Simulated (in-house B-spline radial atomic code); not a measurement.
# At²⁰⁺: excited configurations in jj coupling

How much energy does it take to promote electrons of At²⁰⁺ to other shells? Each configuration is solved by itself and compared with the reference.

Method: Dirac-Hartree-Fock, average of configuration, Fermi nucleus, basis-set limit. Code: in-house B-spline radial atomic code version 1.

## Step 1: What is computed

- element: astatine (Z = 85)
- charge: +20
- electrons: 65
- configuration: 1s2 2s2 2p6 3s2 3p6 3d10 4s2 4p6 4d10 4f14 5s2 5p-2 5p+1
- Hamiltonian: Dirac-Coulomb
- nucleus: Fermi, rms radius 5.539 fm

In configurations, a minus sign after the shell means j = l − 1/2 and a plus sign j = l + 1/2; the count of electrons follows.

Settings of the run:

```ini
Z = 85
electrons = 65.0
configuration = 1s2 2s2 2p6 3s2 3p6 3d10 4s2 4p6 4d10 4f14 5s2 5p-2 5p+1
hamiltonian = dirac
method = hf
spin_polarised = False
nucleus = fermi
rms_radius = 5.539118752509976
mass_number = 210
atomic_mass = 209.987147423
speed_of_light = 137.035999084
```

The reference is known from an earlier run: -22763.598781 hartree in all. Up to eight levels, counted from the top:

| orbital | occupation | energy (eV) | <r> (bohr) |
| --- | --- | --- | --- |
| 4p3/2 | 4 | -1225.25 | 0.3949 |
| 4d3/2 | 4 | -997.85 | 0.3954 |
| 4d5/2 | 6 | -968.60 | 0.4055 |
| 4f5/2 | 6 | -671.28 | 0.4016 |
| 4f7/2 | 8 | -664.10 | 0.4065 |
| 5s1/2 | 2 | -613.45 | 0.7390 |
| 5p1/2 | 2 | -558.79 | 0.7646 |
| 5p3/2 | 1 | -520.89 | 0.8189 |

## Step 2: 1s2 2s2 2p6 3s2 3p6 3d10 4s2 4p6 4d10 4f-6 4f+7 5s2 5p+3 9p-1

The settings differ from step 1 so:

```diff
@@ -2,3 +2,3 @@
 electrons = 65.0
-configuration = 1s2 2s2 2p6 3s2 3p6 3d10 4s2 4p6 4d10 4f14 5s2 5p-2 5p+1
+configuration = 1s2 2s2 2p6 3s2 3p6 3d10 4s2 4p6 4d10 4f-6 4f+7 5s2 5p+3 9p-1
 hamiltonian = dirac
```

Results of the run (chosen fields of its result record, rounded):

```text
status: converged
iterations: 10
energy [hartree]: {"total": -22740.4666801, "kinetic": 26822.5808756, "nuclear": -56626.9907406, "coulomb": 7448.82639227, "exact_exchange": -384.883207353}
breit [hartree]: {"gaunt": 31.39722, "retardation": -3.321596, "frequency_dependence": -0.677095}
qed [hartree]: {"self_energy": 24.28128, "uehling": -5.404587, "wichmann_kroll": 0.2609612}
recoil [hartree]: 0.03518311
total_with_corrections [hartree]: -22693.8953193
orbitals [hartree, bohr; first row names the columns]:
  - ["name", "occ", "eps", "<r>"]
  - ["1s1/2", 2.0, -3561.2625, 0.015288]
  - ["2s1/2", 2.0, -666.89437, 0.06355]
  - ["2p1/2", 2.0, -640.94769, 0.052025]
  - ["2p3/2", 4.0, -545.26202, 0.061276]
  - ["3s1/2", 2.0, -179.53886, 0.16491]
  - ["3p1/2", 2.0, -167.86059, 0.15582]
  - ["3p3/2", 4.0, -145.99189, 0.17244]
  - ["3d3/2", 4.0, -127.26286, 0.14973]
  - ["3d5/2", 6.0, -122.66091, 0.1547]
  - ["4s1/2", 2.0, -57.470503, 0.36038]
  - ["4p1/2", 2.0, -52.267274, 0.36104]
  - ["4p3/2", 4.0, -46.65182, 0.39276]
  - ["4d3/2", 4.0, -38.277047, 0.39225]
  - ["4d5/2", 6.0, -37.140166, 0.40271]
  - ["4f5/2", 6.0, -26.29902, 0.39529]
  - ["4f7/2", 7.0, -26.021731, 0.4007]
  - ["5s1/2", 2.0, -23.605265, 0.7297]
  - ["5p3/2", 3.0, -20.081539, 0.80513]
  - ["9p1/2", 1.0, -4.0495629, 3.8598]
sum_r [bohr^k]: {"-1": 666.2765, "1": 23.27555, "2": 26.0193}
energy_minus_base [hartree]: 23.1321013
energy_minus_base_with_corrections [hartree]: 23.1118841
```

Run time: 2.5 s. Hardware: 1 thread, shared host.

energy_minus_base is the energy less that of the reference run.

## Step 3: 1s2 2s2 2p6 3s2 3p6 3d10 4s2 4p6 4d-4 4d+5 4f14 5s2 5p+3 6p+1

The settings differ from step 2 so:

```diff
@@ -2,3 +2,3 @@
 electrons = 65.0
-configuration = 1s2 2s2 2p6 3s2 3p6 3d10 4s2 4p6 4d10 4f-6 4f+7 5s2 5p+3 9p-1
+configuration = 1s2 2s2 2p6 3s2 3p6 3d10 4s2 4p6 4d-4 4d+5 4f14 5s2 5p+3 6p+1
 hamiltonian = dirac
```

Main fields:

```text
status: converged
iterations: 10
energy [hartree]: {"total": -22736.3766368, "kinetic": 26817.9588265, "nuclear": -56647.2808523, "coulomb": 7477.08090045, "exact_exchange": -384.135511372}
breit [hartree]: {"gaunt": 31.36983, "retardation": -3.317134, "frequency_dependence": -0.6775299}
qed [hartree]: {"self_energy": 24.28136, "uehling": -5.40471, "wichmann_kroll": 0.2609673}
recoil [hartree]: 0.03520052
total_with_corrections [hartree]: -22689.8286492
orbitals [hartree, bohr; first row names the columns]:
  - ["name", "occ", "eps", "<r>"]
  - ["1s1/2", 2.0, -3561.0311, 0.015288]
  - ["2s1/2", 2.0, -666.60102, 0.063543]
  - ["2p1/2", 2.0, -640.6887, 0.05202]
  - ["2p3/2", 4.0, -544.96005, 0.061266]
  - ["3s1/2", 2.0, -179.05601, 0.16487]
  - ["3p1/2", 2.0, -167.38019, 0.15578]
  - ["3p3/2", 4.0, -145.5173, 0.17239]
  - ["3d3/2", 4.0, -126.80038, 0.14965]
  - ["3d5/2", 6.0, -122.19799, 0.15487]
  - ["4s1/2", 2.0, -56.94102, 0.36048]
  - ["4p1/2", 2.0, -51.762975, 0.36119]
  - ["4p3/2", 4.0, -46.092478, 0.39297]
  - ["4d3/2", 4.0, -37.789104, 0.39251]
  - ["4d5/2", 5.0, -36.723683, 0.40268]
  - ["4f5/2", 6.0, -25.795602, 0.39603]
  - ["4f7/2", 8.0, -25.472212, 0.40142]
  - ["5s1/2", 2.0, -23.176082, 0.73051]
  - ["5p3/2", 3.0, -19.665384, 0.80615]
  - ["6p3/2", 1.0, -11.165978, 1.3987]
sum_r [bohr^k]: {"-1": 666.5152, "1": 20.82984, "2": 11.62693}
energy_minus_base [hartree]: 27.2221447
energy_minus_base_with_corrections [hartree]: 27.1785542
```

Wall time 1.3 s (1 thread, shared host).

Radial density 4πr²n(r) and radial functions P(r) = rR(r):

| r (bohr) | 4πr²n | 4d5/2 | 5p3/2 | 6p3/2 |
| --- | --- | --- | --- | --- |
| 0.00158 | 28.27 | 0.0001 | 0.0056 | 0.0035 |
| 0.00241 | 47.67 | 0.0003 | 0.0120 | 0.0075 |
| 0.00368 | 74.66 | 0.0009 | 0.0254 | 0.0158 |
| 0.00562 | 104.6 | 0.0031 | 0.0521 | 0.0325 |
| 0.00858 | 124.8 | 0.0099 | 0.1022 | 0.0637 |
| 0.0131 | 122.6 | 0.0302 | 0.1862 | 0.1161 |
| 0.0200 | 111.6 | 0.0867 | 0.3010 | 0.1875 |
| 0.0305 | 131.7 | 0.2250 | 0.3944 | 0.2453 |
| 0.0466 | 160.9 | 0.5049 | 0.3285 | 0.2029 |
| 0.0712 | 133.0 | 0.8944 | -0.0420 | -0.0295 |
| 0.109 | 141.8 | 1.0434 | -0.5104 | -0.3183 |
| 0.166 | 132.6 | 0.3347 | -0.3220 | -0.1852 |
| 0.253 | 89.62 | -1.1075 | 0.5963 | 0.3852 |
| 0.387 | 93.54 | -1.7669 | 0.5427 | 0.2505 |
| 0.590 | 33.20 | -1.0031 | -0.8999 | -0.6300 |
| 0.901 | 8.934 | -0.2043 | -1.2611 | -0.0753 |
| 1.38 | 1.677 | -0.0100 | -0.3629 | 1.0816 |
| 2.10 | 0.2117 | -0.0001 | -0.0191 | 0.4588 |
| 3.21 | 0.0004932 | 0.0000 | -0.0001 | 0.0222 |
| 4.90 | 2.979e-09 | 0.0000 | 0.0000 | 0.0001 |

On the record's full grid the radial density has clear maxima near r = 0.011, 0.047, 0.13, 0.31 bohr.

## Step 4: Configuration 1s2 2s2 2p6 3s2 3p6 3d10 4s2 4p6 4d10 4f14 5s2 5p-2 5d-1

The settings differ from step 3 so:

```diff
@@ -2,3 +2,3 @@
 electrons = 65.0
-configuration = 1s2 2s2 2p6 3s2 3p6 3d10 4s2 4p6 4d-4 4d+5 4f14 5s2 5p+3 6p+1
+configuration = 1s2 2s2 2p6 3s2 3p6 3d10 4s2 4p6 4d10 4f14 5s2 5p-2 5d-1
 hamiltonian = dirac
```

Main fields:

```text
status: converged
iterations: 10
energy [hartree]: {"total": -22760.5997822, "kinetic": 26848.0199982, "nuclear": -56775.7434234, "coulomb": 7555.75790703, "exact_exchange": -388.63426396}
breit [hartree]: {"gaunt": 31.40666, "retardation": -3.318109, "frequency_dependence": -0.6694864}
qed [hartree]: {"self_energy": 24.27299, "uehling": -5.405226, "wichmann_kroll": 0.2609997}
recoil [hartree]: 0.03511693
total_with_corrections [hartree]: -22714.016844
orbitals [hartree, bohr; first row names the columns]:
  - ["name", "occ", "eps", "<r>"]
  - ["1s1/2", 2.0, -3559.5171, 0.015288]
  - ["2s1/2", 2.0, -665.10677, 0.063548]
  - ["2p1/2", 2.0, -639.22134, 0.052019]
  - ["2p3/2", 4.0, -543.45538, 0.061276]
  - ["3s1/2", 2.0, -177.70844, 0.16495]
  - ["3p1/2", 2.0, -166.06676, 0.1558]
  - ["3p3/2", 4.0, -144.15676, 0.17253]
  - ["3d3/2", 4.0, -125.44135, 0.14973]
  - ["3d5/2", 6.0, -120.8564, 0.15479]
  - ["4s1/2", 2.0, -55.849804, 0.36172]
  - ["4p1/2", 2.0, -50.725331, 0.3617]
  - ["4p3/2", 4.0, -45.069501, 0.39495]
  - ["4d3/2", 4.0, -36.751998, 0.39523]
  - ["4d5/2", 6.0, -35.648494, 0.40535]
  - ["4f5/2", 6.0, -24.737601, 0.40164]
  - ["4f7/2", 8.0, -24.461628, 0.40617]
  - ["5s1/2", 2.0, -22.514912, 0.73836]
  - ["5p1/2", 2.0, -20.633482, 0.76451]
  - ["5d3/2", 1.0, -16.140266, 0.87951]
sum_r [bohr^k]: {"-1": 668.0266, "1": 19.95025, "2": 9.778837}
energy_minus_base [hartree]: 2.99899924
energy_minus_base_with_corrections [hartree]: 2.99035941
```

Wall time 0.98 s (1 thread, shared host).

## Step 5: Run with 1s2 2s2 2p6 3s2 3p6 3d10 4s2 4p6 4d-4 4d+5 4f14 5s2 5p+3 8g-1

The settings differ from step 4 so:

```diff
@@ -2,3 +2,3 @@
 electrons = 65.0
-configuration = 1s2 2s2 2p6 3s2 3p6 3d10 4s2 4p6 4d10 4f14 5s2 5p-2 5d-1
+configuration = 1s2 2s2 2p6 3s2 3p6 3d10 4s2 4p6 4d-4 4d+5 4f14 5s2 5p+3 8g-1
 hamiltonian = dirac
```

Main fields:

```text
status: converged
iterations: 10
energy [hartree]: {"total": -22728.8304009, "kinetic": 26810.1299793, "nuclear": -56601.9826426, "coulomb": 7446.98881743, "exact_exchange": -383.966555129}
breit [hartree]: {"gaunt": 31.36042, "retardation": -3.315352, "frequency_dependence": -0.6767781}
qed [hartree]: {"self_energy": 24.28046, "uehling": -5.404782, "wichmann_kroll": 0.26097}
recoil [hartree]: 0.03518593
total_with_corrections [hartree]: -22682.2902789
orbitals [hartree, bohr; first row names the columns]:
  - ["name", "occ", "eps", "<r>"]
  - ["1s1/2", 2.0, -3561.56, 0.015288]
  - ["2s1/2", 2.0, -667.10769, 0.063542]
  - ["2p1/2", 2.0, -641.20129, 0.052019]
  - ["2p3/2", 4.0, -545.46573, 0.061265]
  - ["3s1/2", 2.0, -179.53769, 0.16487]
  - ["3p1/2", 2.0, -167.86514, 0.15577]
  - ["3p3/2", 4.0, -145.996, 0.17239]
  - ["3d3/2", 4.0, -127.28662, 0.14964]
  - ["3d5/2", 6.0, -122.68239, 0.15486]
  - ["4s1/2", 2.0, -57.396184, 0.36042]
  - ["4p1/2", 2.0, -52.221591, 0.36111]
  - ["4p3/2", 4.0, -46.542047, 0.3929]
  - ["4d3/2", 4.0, -38.245946, 0.39234]
  - ["4d5/2", 5.0, -37.176326, 0.40249]
  - ["4f5/2", 6.0, -26.253633, 0.39571]
  - ["4f7/2", 8.0, -25.926193, 0.40104]
  - ["5s1/2", 2.0, -23.585312, 0.72989]
  - ["5p3/2", 3.0, -20.062442, 0.80535]
  - ["8g7/2", 1.0, -3.6183759, 3.8481]
sum_r [bohr^k]: {"-1": 665.9823, "1": 23.26821, "2": 26.28906}
energy_minus_base [hartree]: 34.7683805
energy_minus_base_with_corrections [hartree]: 34.7169244
```

It took 1.5 s on 1 thread, shared host.

## Step 6: The excitation energies

| net move | configuration | energy above the reference (eV) | with Breit, QED, recoil (eV) | largest <r> (bohr) |
| --- | --- | --- | --- | --- |
| 5p3/2 → 5d3/2 | 1s2 2s2 2p6 3s2 3p6 3d10 4s2 4p6 4d10 4f14 5s2 5p-2 5d-1 | 81.607 | 81.372 | 0.880 |
| 4f7/2, 2×5p1/2 → 2×5p3/2, 9p1/2 | 1s2 2s2 2p6 3s2 3p6 3d10 4s2 4p6 4d10 4f-6 4f+7 5s2 5p+3 9p-1 | 629.46 | 628.91 | 3.86 |
| 4d5/2, 2×5p1/2 → 2×5p3/2, 6p3/2 | 1s2 2s2 2p6 3s2 3p6 3d10 4s2 4p6 4d-4 4d+5 4f14 5s2 5p+3 6p+1 | 740.75 | 739.57 | 1.40 |
| 4d5/2, 2×5p1/2 → 2×5p3/2, 8g7/2 | 1s2 2s2 2p6 3s2 3p6 3d10 4s2 4p6 4d-4 4d+5 4f14 5s2 5p+3 8g-1 | 946.10 | 944.70 | 3.85 |

What this shows: The energies run from 81.607 eV (5p3/2 → 5d3/2) to 946.10 eV (4d5/2, 2×5p1/2 → 2×5p3/2, 8g7/2). 3 of them lie more than 2 % above the ionisation threshold that Koopmans' theorem gives (520.89 eV), where such states can decay by emitting an electron. Two partly filled shells share a symmetry and can mix in the average, which may lower the energy, for: 4d5/2, 2×5p1/2 → 2×5p3/2, 6p3/2. These are averages over configurations, without correlation, not spectroscopic levels.
